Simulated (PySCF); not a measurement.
# C9H9: the cost of one run

Programs: PySCF 2.14.0, with routines of our own; each step states its level. All values are computed. Atoms count from 0.

### Step 1. The starting structure

18 atoms, charge 0, multiplicity 2; geometry from: GFN2-xTB.

### Step 2. Open-shell or spin-flip excitations: unrestricted TDDFT CAM-B3LYP/def2-SVP

The job: settings as JSON, then the geometry in Å.

```
{"job": {"kind": "uabs", "xc": "CAM-B3LYP", "basis": "def2-SVP", "nstates": 10, "tda": false}, "charge": 0, "multiplicity": 2}
C     -1.719583    -1.122076     1.078778
C     -1.234573    -0.245031     0.208512
C     -2.123389     0.598615    -0.656761
C      0.221026    -0.050052     0.048108
C      0.795848     0.042941    -1.216000
C      2.169887     0.216294    -1.357116
C      2.913865     0.306180    -0.218195
C      2.406037     0.233774     1.045077
C      1.032964     0.047262     1.174962
H     -2.779605    -1.266995     1.204766
H     -1.077536    -1.743896     1.679331
H     -1.819773     1.643198    -0.603206
H     -2.055728     0.285702    -1.698007
H     -3.160000     0.512473    -0.341371
H      0.185245    -0.041640    -2.103023
H      2.614019     0.273580    -2.339597
H      3.030424     0.318862     1.921757
H      0.592114    -0.002872     2.160329
```

Method: unrestricted TDDFT CAM-B3LYP/def2-SVP, vertical, gas phase, core orbitals frozen in the response.

Started as:

```console
> OMP_NUM_THREADS=1 python excited_run.py task.json out
```

This one command runs all jobs of the session in turn.

**Question.** How long does this first job take on 1 thread of Arm Neoverse V1, shared host, and how much memory does it need?

About 95 s, with a peak of 0.76 GiB.
